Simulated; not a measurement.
# HfC3: structure types compared, part 2 of 4

2 trial structures of HfC3 are relaxed, then compared.

DFT PBE, scalar-relativistic, plane waves, PAW.

## (4) The relaxation (candidate A)

Input file input.yaml:

```yaml
crystal:
  lattice:
    - [4.2764494624, 0.0, 0.0]
    - [0.0, 4.2764494624, 0.0]
    - [0.0, 0.0, 4.2764494624]
  atoms:
    - { symbol: Hf, position: [0.0, 0.0, 0.0] }
    - { symbol: Hf, position: [0.5, 0.5, 0.5] }
    - { symbol: C, position: [0.0, 0.5, 0.25] }
    - { symbol: C, position: [0.0, 0.5, 0.75] }
    - { symbol: C, position: [0.25, 0.0, 0.5] }
    - { symbol: C, position: [0.75, 0.0, 0.5] }
    - { symbol: C, position: [0.5, 0.75, 0.0] }
    - { symbol: C, position: [0.5, 0.25, 0.0] }
basis:
  ecutwfc: 420
kpoints:
  mp_grid: { grid: [10, 10, 10] }
hamiltonian:
  xc: pbe
scf:
  occupations: { method: gaussian, width: 0.1 }
output:
  forces: true
  stress: true
  eigenvalues: true
relax:
  adjacent_minimum: "off"
  f_tol: 0.01
  max_steps: 80
  cell: { stress_tol: 0.05 }
```

The run is started by

```
$ dft run input.yaml --threads 1 --pin off --max-ram 2560MiB --backend cpu --events-out ev --progress --plain --runs-dir out
```

Log:

```text
Warning: RAYON_NUM_THREADS=1 ignored (pool sized by the plan → 1); use --threads N
Engine: dft, x86_64-unknown-linux-gnu
Pseudopotentials: kind: paw
Pseudopotential: Hf, paw, valence charge 26, recommended cutoff 420 eV (normal), Hf.paw
Pseudopotential: C, paw, valence charge 4, recommended cutoff 420 eV (normal), C.paw
Functional definition: PBE
  parameter kappa = 0.804
  parameter beta = 0.06672455060314922
  exchange = pbe_x(kappa = kappa, mu = beta*pi^2/3)
  correlation = pbe_c(beta = beta)
Crystal: 8 atoms, lattice volume = 78.208 Å³
Basis set: ecut = 420 eV, 1551 PW (Γ), exchange–correlation on 60×60×60 points (8 copies of the dense FFT grid, shifted against one another)
Bands: 46, of which v1, the nominal top of the filled ones, is band 38 counted from 1 (37 counted from 0)
Symmetry: 48 space group operations
Space group: Pm-3n (ITA 223), of the structure as read, at distance tolerance 4.3e-5 Å
k-points: 56 of 1000
Non-local potential: Hf, projectors of the file, l = 0: 3, l = 1: 2, l = 2: 2, l = 3: 3
Non-local potential: C, projectors of the file, l = 0: 2, l = 1: 2, l = 2: 1
PAW form: soft (Blöchl's): semilocal exchange-correlation on the pseudo side does not see the compensation charge
PAW one-centre angular grid: Hf, 590 points (default); XC on 64 Gauss nodes
PAW one-centre angular grid: C, 110 points (default); XC on 64 Gauss nodes
Initial density: superposition of atomic densities (neutral atoms: chi_scale 0, normalization atom), corrected by the library's trained network
Initial wavefunctions: pseudopotential atomic-orbital guess
Functional: x = pbe(κ = 0.804, μ = 0.2195149727645171), c = pbe(β = 0.06672455060314922)
SCF iter   1: F=—  HF=-32932.885467 eV  |F-HF|=—  |Δ(HF+E_count)|=         —  Δρ=6.79e-3  dr2=4.73e-2  ethr=1.77e-3  ⟨swp⟩=4.4  Hψ=7849  notcnv=0
preconditioner: auto → Kerker (q_TF=auto, 2.715 Å⁻¹)  [metal: Δε(μ)=0.002 eV  Ē_g=13.880 eV  σ=0.100 eV  W_gap=0.01  n_scr=26 (ndim 8)  ℏωp=35.6 eV  f_vac=0.000  D(μ)=4.65/eV (n_scr^D=32)]
SCF iter   2: F=—  HF=-32932.877556 eV  |F-HF|=—  |Δ(HF+E_count)|=   7.91e-3  Δρ=3.66e-3  dr2=1.31e-2  ethr=6.22e-5  ⟨swp⟩=2.0  Hψ=3633  notcnv=0
SCF iter   3: F=—  HF=-32932.874982 eV  |F-HF|=—  |Δ(HF+E_count)|=   2.57e-3  Δρ=9.90e-4  dr2=1.06e-3  ethr=1.72e-5  ⟨swp⟩=2.0  Hψ=4128  notcnv=0  defer=1
SCF iter   4: F=—  HF=-32932.873952 eV  |F-HF|=—  |Δ(HF+E_count)|=   1.03e-3  Δρ=6.20e-4  dr2=2.37e-4  ethr=1.39e-6  ⟨swp⟩=2.0  Hψ=4626  notcnv=0  defer=1
SCF iter   5: F=—  HF=-32932.873947 eV  |F-HF|=—  |Δ(HF+E_count)|=   5.21e-6  Δρ=1.22e-4  dr2=6.80e-6  ethr=3.11e-7  ⟨swp⟩=2.0  Hψ=4608  notcnv=0  defer=1
SCF iter   6: F=—  HF=-32932.874094 eV  |F-HF|=—  |Δ(HF+E_count)|=   1.47e-4  Δρ=2.78e-5  dr2=4.97e-7  ethr=8.95e-9  ⟨swp⟩=2.0  Hψ=4634  notcnv=0
SCF iter   7: F=-32932.874094 eV  HF=-32932.874094 eV  |F-HF|=7.18e-9  |Δ(HF+E_count)|=   3.78e-9  Δρ=7.46e-6  dr2=2.93e-8  ethr=1.32e-10  ⟨swp⟩=8.4  Hψ=9978  notcnv=0
SCF 1 converged in 7 iterations: F = -32932.874094 eV  dr2 = 2.93e-8
relax step   1: F+E_penalty+E_count = -32932.87409422 eV  Δ(F+E_penalty+E_count) = +0.000e0 eV  max|allowed force component| = 8.341e-17 eV/Å  Δτ_max = 0.0000 Å  P = -0.053 GPa  Ω = 78.208 Å³  (7 SCF iters, dr2 threshold 1.00e-7 eV, accepted)
Crystal: 8 atoms, lattice volume = 78.184 Å³
Initial density: handed on by an earlier stage of this run
Initial wavefunctions: those handed on with the density
iter 1 solved again at ethr=3.19e-10 eV; its pass at ethr=3.10e-3 eV (dr2=2.43e-7 eV) is discarded
SCF iter   1: F=—  HF=-32932.874003 eV  |F-HF|=—  |Δ(HF+E_count)|=         —  Δρ=1.88e-5  dr2=1.99e-7  ethr=3.19e-10  ⟨swp⟩=2.0  Hψ=11642  notcnv=0
preconditioner: auto → Kerker (q_TF=auto, 2.715 Å⁻¹)  [metal: Δε(μ)=0.004 eV  Ē_g=13.978 eV  σ=0.100 eV  W_gap=0.02  n_scr=26 (ndim 8)  ℏωp=35.6 eV  f_vac=0.000  D(μ)=4.71/eV (n_scr^D=56)]
SCF iter   2: F=—  HF=-32932.874146 eV  |F-HF|=—  |Δ(HF+E_count)|=   1.44e-4  Δρ=1.16e-5  dr2=8.38e-8  ethr=2.62e-10  ⟨swp⟩=2.0  Hψ=4685  notcnv=0
SCF iter   3: F=—  HF=-32932.874146 eV  |F-HF|=—  |Δ(HF+E_count)|=   3.19e-9  Δρ=4.77e-6  dr2=1.86e-8  ethr=1.10e-10  ⟨swp⟩=2.0  Hψ=4671  notcnv=0
iter 4 did not close the SCF: its close was put off for the readings that it lacked (scf_convergence_deferred on its scf_iter line)
SCF iter   4: F=-32932.874146 eV  HF=-32932.874146 eV  |F-HF|=9.39e-10  |Δ(HF+E_count)|=   1.66e-8  Δρ=1.81e-6  dr2=1.98e-9  ethr=2.44e-11  ⟨swp⟩=2.0  Hψ=4701  notcnv=0
iter 5 did not close the SCF: its close was put off for the readings that it lacked (scf_convergence_deferred on its scf_iter line)
SCF iter   5: F=-32932.874146 eV  HF=-32932.874146 eV  |F-HF|=4.37e-11  |Δ(HF+E_count)|=  3.27e-10  Δρ=4.52e-7  dr2=8.10e-11  ethr=2.60e-12  ⟨swp⟩=2.0  Hψ=4714  notcnv=0
SCF iter   6: F=-32932.874146 eV  HF=-32932.874146 eV  |F-HF|=2.18e-11  |Δ(HF+E_count)|=  2.18e-11  Δρ=1.64e-7  dr2=1.36e-11  ethr=1.00e-12  ⟨swp⟩=2.0  Hψ=6916  notcnv=0
SCF 2 converged in 6 iterations: F = -32932.874146 eV  dr2 = 1.36e-11
relax step   2: F+E_penalty+E_count = -32932.87414642 eV  Δ(F+E_penalty+E_count) = -5.220e-5 eV  max|allowed force component| = 7.156e-17 eV/Å  Δτ_max = 0.0000 Å  P = +0.012 GPa  Ω = 78.184 Å³  energy of the carried Pulay correction = +4.910e-5 eV  (6 SCF iters, dr2 threshold 6.95e-9 eV, accepted)
Initial wavefunctions: pseudopotential atomic-orbital guess (no wavefunctions were taken with the density)
iter 1 solved again at ethr=3.21e-8 eV; its pass at ethr=3.10e-3 eV (dr2=2.44e-5 eV) is discarded
SCF iter   1: F=—  HF=-32932.873902 eV  |F-HF|=—  |Δ(HF+E_count)|=         —  Δρ=2.41e-6  dr2=8.09e-10  ethr=3.21e-8  ⟨swp⟩=3.5  Hψ=14936  notcnv=0
eigensolver tolerance schedule: the retry pair's looser diagonalisation over-reported the residual by 30130.08 of it (diagonalisation noise at 0.45 of the residual, at the tolerance the schedule requests for it); recorded, not acted on — ethr = c·dr2/N_el stays at c = 1.0e-1
SCF iter   2: F=—  HF=-32932.874052 eV  |F-HF|=—  |Δ(HF+E_count)|=   1.50e-4  Δρ=1.51e-6  dr2=3.95e-10  ethr=1.06e-12  ⟨swp⟩=3.3  Hψ=6984  notcnv=0
SCF iter   3: F=—  HF=-32932.874052 eV  |F-HF|=—  |Δ(HF+E_count)|=  2.91e-10  Δρ=9.20e-7  dr2=1.19e-10  ethr=1.00e-12  ⟨swp⟩=2.0  Hψ=3364  notcnv=0
iter 4 did not close the SCF: its close was put off for the readings that it lacked (scf_convergence_deferred on its scf_iter line)
SCF iter   4: F=-32932.874052 eV  HF=-32932.874052 eV  |F-HF|=0.00e0  |Δ(HF+E_count)|=  2.33e-10  Δρ=1.29e-7  dr2=3.05e-12  ethr=1.00e-12  ⟨swp⟩=1.0  Hψ=2576  notcnv=0
iter 5 did not close the SCF: its close was put off for the readings that it lacked (scf_convergence_deferred on its scf_iter line)
SCF iter   5: F=-32932.874052 eV  HF=-32932.874052 eV  |F-HF|=7.28e-12  |Δ(HF+E_count)|=    0.00e0  Δρ=6.24e-8  dr2=6.32e-13  ethr=1.00e-12  ⟨swp⟩=1.0  Hψ=2576  notcnv=0
iter 6 did not close the SCF: its close was put off for the readings that it lacked (scf_convergence_deferred on its scf_iter line)
SCF iter   6: F=-32932.874052 eV  HF=-32932.874052 eV  |F-HF|=7.28e-12  |Δ(HF+E_count)|=  7.28e-12  Δρ=9.88e-9  dr2=2.36e-14  ethr=1.00e-12  ⟨swp⟩=1.0  Hψ=2576  notcnv=0
iter 7 did not close the SCF: its close was put off for the readings that it lacked (scf_convergence_deferred on its scf_iter line)
SCF iter   7: F=-32932.874052 eV  HF=-32932.874052 eV  |F-HF|=0.00e0  |Δ(HF+E_count)|=  7.28e-12  Δρ=1.87e-9  dr2=2.57e-15  ethr=1.00e-12  ⟨swp⟩=1.0  Hψ=2576  notcnv=0
SCF iter   8: F=-32932.874052 eV  HF=-32932.874052 eV  |F-HF|=2.18e-11  |Δ(HF+E_count)|=  7.28e-12  Δρ=6.27e-10  dr2=1.13e-16  ethr=1.00e-12  ⟨swp⟩=1.2  Hψ=5467  notcnv=0
SCF 3 converged in 8 iterations: F = -32932.874052 eV  dr2 = 1.13e-16
relax step   3: F+E_penalty+E_count = -32932.87405187 eV  Δ(F+E_penalty+E_count) = +9.455e-5 eV  max|allowed force component| = 5.797e-17 eV/Å  Δτ_max = 0.0000 Å  P = +0.011 GPa  Ω = 78.184 Å³  stress off target by 1.09e-2 GPa  SCF on the basis re-selected at this cell (its energy is not comparable with the rows above)  (8 SCF iters)
basis re-selected at this cell: Δ(F+E_penalty+E_count) = +9.455e-5 eV, ΔP = -0.001 GPa vs the last step (what re-selecting the basis moved, of the pressure what is left beyond the Pulay correction that the steps carried, after the strain that the cell walked since its last selection, with what the two solves' SCF thresholds leave and, on support functions, any second-order correction that the steps lacked; it is no measure of the basis error at this ecutwfc). This SCF's stress stands 1.09e-2 GPa from its target on what of the cell is left free (relax.cell.stress_tol is 5.00e-2 GPa) and its largest allowed force component is 5.80e-17 eV/Å (relax.f_tol is 1.00e-2 eV/Å): within both
SCF converged after 8 iterations
Free energy (F): -32932.874052 eV
Harris-Foulkes:  -32932.874052 eV  (|F-HF|=2.18e-11)
Internal energy: -32932.850524 eV  (E = F + TS)
E sigma→0 (E₀):  -32932.862288 eV
Entropy (-TS):   -0.023528 eV (-2.941 meV/atom)
Fermi energy:    16.607624 eV
--- Per-component energies (eV) ---
  E_band       = 166.807759
  E_kinetic    = 1337.199511
  E_local      = -11289.012782  (includes V_loc(G=0)·N_el)
  E_nonlocal   = -2319.320725
  E_hartree    = 5251.914291
  E_xc         = -881.188707
  E_vxc        = -880.445708  (∫ρ·V_xc dr)
  E_paw        = -14443.298613  (= ΣΔE_a)
  E_vpaw       = 2814.558863  (= ΣTr[D̂ρ^β])
  E_aug_tail   = 0.000018  (compensation charges beyond the density's cutoff)
  E_ewald      = -10589.143516
  E_smearing   = -0.023528  (= −TS)
  E_closure    = 0.000000  (closes the sum)
  Σ components = -32932.874052   (vs F -32932.874052, Δ=0.00e0)
--- Forces (eV/Å), atoms counted from 1 ---
  atom   1  Hf     0.00000000    -0.00000000     0.00000000
  atom   2  Hf     0.00000000     0.00000000     0.00000000
  atom   3  C     -0.00000000     0.00000000     0.00000000
  atom   4  C     -0.00000000     0.00000000    -0.00000000
  atom   5  C      0.00000000    -0.00000000     0.00000000
  atom   6  C      0.00000000     0.00000000     0.00000000
  atom   7  C      0.00000000     0.00000000    -0.00000000
  atom   8  C     -0.00000000     0.00000000     0.00000000
  max |Σ_I F_I| component: 1.28e-16 eV/Å
--- Stress (GPa, compression-positive) ---
        0.010884       0.000000       0.000000
        0.000000       0.010884       0.000000
        0.000000       0.000000       0.010884
  P = ⅓ Tr σ = 0.0109 GPa (0.109 kbar)
--- Band table (eV; the first three rows and the last of 56) ---
  k-point 0: bands = ["-44.5637", "-44.5522", "-13.4182", "-13.4182", "-13.4182", "-13.2722", "-13.2722", "-13.2722", "1.5276", "5.3746", "5.3746", "5.4160", "5.4160", "5.4160", "5.4701", "5.4838", "5.4838", "5.4838", "5.4860", "5.4860", "5.4860", "5.5019", "5.5019", "5.5019", "5.5025", "9.4924", "9.4924", "9.4924", "11.2051", "11.2051", "12.5306", "13.1046", "13.1046", "13.1046", "13.3137", "13.3137", "13.3137", "16.5671", "16.5671", "16.5671", "17.9492", "17.9492", "17.9492", "23.2076", "23.2076", "23.5172"]
  k-point 1: bands = ["-44.5634", "-44.5524", "-13.4191", "-13.4144", "-13.4144", "-13.2804", "-13.2755", "-13.2755", "1.6165", "5.3112", "5.3781", "5.4174", "5.4184", "5.4184", "5.4706", "5.4844", "5.4844", "5.4852", "5.4854", "5.4854", "5.4967", "5.5014", "5.5016", "5.5016", "5.5479", "9.2300", "9.4633", "9.4633", "10.9858", "11.2818", "12.4896", "12.4896", "12.7902", "13.1664", "13.7571", "14.0394", "14.0394", "16.4406", "16.6350", "16.6350", "17.4918", "17.9764", "17.9764", "22.9751", "23.2306", "23.4435"]
  k-point 2: bands = ["-44.5625", "-44.5532", "-13.4202", "-13.4035", "-13.4035", "-13.3027", "-13.2853", "-13.2853", "1.8768", "5.0987", "5.3820", "5.4111", "5.4249", "5.4249", "5.4722", "5.4816", "5.4830", "5.4830", "5.4866", "5.4866", "5.4924", "5.4983", "5.5009", "5.5009", "5.7284", "8.7180", "9.3884", "9.3884", "10.5993", "11.4917", "11.9218", "11.9218", "13.3493", "13.4837", "14.6083", "14.9102", "14.9102", "16.0947", "16.4375", "16.8226", "16.8226", "18.0631", "18.0631", "22.2040", "23.1743", "23.1743"]
  k-point 55: bands = ["-44.5569", "-44.5569", "-13.3842", "-13.3842", "-13.3842", "-13.3842", "-13.3842", "-13.3842", "5.4092", "5.4092", "5.4092", "5.4092", "5.4092", "5.4092", "5.4741", "5.4741", "5.4847", "5.4847", "5.4847", "5.4847", "5.4847", "5.4847", "6.1290", "6.1290", "6.1290", "6.1290", "6.1290", "6.1290", "10.8024", "10.8024", "15.3153", "15.3153", "15.3153", "15.3153", "16.5922", "16.5922", "16.5922", "16.5922", "16.5922", "16.5922", "17.1338", "17.1338", "17.1338", "17.1338", "17.1338", "17.1338"]
--- Relaxed structure (2 steps of the walk, 2 accepted, 1 SCFs on fresh bases) ---
  F+E_penalty+E_count = -32932.87405187 eV   max|allowed force component| = 5.797e-17 eV/Å   (the final SCF, on the basis selected at the relaxed cell)
  cell:  # Å, volume = 78.1838 Å³
    - [4.2760128188369295, 0.0, 0.0]
    - [0.0, 4.2760128188369295, 0.0]
    - [0.0, 0.0, 4.2760128188369295]
  atoms:
    - { symbol: Hf, position: [-3.7236568043534126e-36, -6.80227069771647e-36, -1.1728052927097363e-36] }
    - { symbol: Hf, position: [0.49999999999999994, 0.49999999999999994, 0.49999999999999994] }
    - { symbol: C, position: [-1.0525927502069883e-35, 0.49999999999999994, 0.24999999999999997] }
    - { symbol: C, position: [-1.0525927502069883e-35, 0.49999999999999994, 0.75] }
    - { symbol: C, position: [0.24999999999999997, 3.072749866899509e-35, 0.49999999999999994] }
    - { symbol: C, position: [0.75, 5.324536028902203e-35, 0.49999999999999994] }
    - { symbol: C, position: [0.49999999999999994, 0.75, 7.036831756258419e-37] }
    - { symbol: C, position: [0.49999999999999994, 0.24999999999999997, 1.641927409793631e-36] }
```

It took 46 s on 1 thread of AMD EPYC 7R43 (Zen 3), shared host; peak memory 0.51 GiB.

The steps of the relaxation:

| step | E - E(step 1) (eV/cell) | largest force component (eV/Å) | pressure (GPa) | volume (Å³) |
| --- | --- | --- | --- | --- |
| 1 | 0.0000 | 0.0000 | -0.05 | 78.21 |
| 2 | -0.0001 | 0.0000 | 0.01 | 78.18 |
| 3 | 0.0000 | 0.0000 | 0.01 | 78.18 |

Step 1 is the start. Step 3 repeats the geometry before it on a plane-wave basis chosen anew for that cell, so its energy need not be comparable with the rows above.

|  | before | after | change |
| --- | --- | --- | --- |
| a (Å) | 4.276 | 4.276 | 0.0 % |
| b (Å) | 4.276 | 4.276 | 0.0 % |
| c (Å) | 4.276 | 4.276 | 0.0 % |
| volume (Å³/atom) | 9.78 | 9.77 | 0.0 % |
| shortest distance (Å) | 2.138 | 2.138 | 0.0 % |
| space group (0.01 Å) | Pm-3n | Pm-3n | same |

Forces and stress were held to the start's 48 operations: a distortion of lower symmetry was not tested.

## (5) Candidate B: ReO3 type (Pm-3m, No. 221)

It takes space group Pm-3m (No. 221, cubic). The conventional cell has a = 3.766 Å, b = 3.766 Å, c = 3.766 Å, α = 90.00°, β = 90.00°, γ = 90.00°. Hf (site symmetry m-3m) has 6 C at 1.88 Å as nearest neighbours. Around C (site symmetry 4/mmm) lie 2 Hf at 1.88 Å.

```
Hf C
1.0
     3.76571    0.00000    0.00000
     0.00000    3.76571    0.00000
     0.00000    0.00000    3.76571
Hf C
1 3
Direct
  0.00000 0.00000 0.00000
  0.50000 0.00000 0.00000
  0.00000 0.50000 0.00000
  0.00000 0.00000 0.50000
```

## (6) Probe: one point at the start (candidate B)

Input file input.yaml:

```yaml
crystal:
  lattice:
    - [3.7657064437, 0.0, 0.0]
    - [0.0, 3.7657064437, 0.0]
    - [0.0, 0.0, 3.7657064437]
  atoms:
    - { symbol: Hf, position: [0.0, 0.0, 0.0] }
    - { symbol: C, position: [0.5, 0.0, 0.0] }
    - { symbol: C, position: [0.0, 0.5, 0.0] }
    - { symbol: C, position: [0.0, 0.0, 0.5] }
basis:
  ecutwfc: 420
kpoints:
  mp_grid: { grid: [6, 6, 6] }
hamiltonian:
  xc: pbe
scf:
  occupations: { method: gaussian, width: 0.1 }
  lower_state_search: "off"
output:
  forces: true
  stress: true
  eigenvalues: true
```

The run is started by

```
$ dft run input.yaml --threads 1 --pin off --max-ram 2560MiB --backend cpu --events-out ev --progress --plain --runs-dir out
```

Log, cut to the lines that bear on the results:

```text
[...]
SCF converged after 7 iterations
Free energy (F): -16459.007640 eV
[...]
E sigma→0 (E₀):  -16458.998129 eV
Entropy (-TS):   -0.019020 eV (-4.755 meV/atom)
Fermi energy:    9.622739 eV
[...]
--- Forces (eV/Å), atoms counted from 1 ---
  atom   1  Hf     0.00000000    -0.00000000    -0.00000000
  atom   2  C     -0.00000000     0.00000000    -0.00000000
  atom   3  C     -0.00000000     0.00000000     0.00000000
  atom   4  C     -0.00000000    -0.00000000     0.00000000
[...]
--- Stress (GPa, compression-positive) ---
       57.558155       0.000000       0.000000
       -0.000000      57.558155       0.000000
       -0.000000       0.000000      57.558155
  P = ⅓ Tr σ = 57.5582 GPa (575.582 kbar)
--- Band table (eV; the first three rows and the last of 20) ---
[... band rows left out ...]
[...]
```

Wall time 3.1 s (1 thread of AMD EPYC 7R43 (Zen 3), shared host); peak memory 0.36 GiB.

Read-out: pressure 57.6 GPa, largest force 0.00 eV/Å, gap on this mesh none (metal). Stress or forces are large, so a loose relaxation on a coarse mesh comes first.

(Continued in part 3 of 4.)
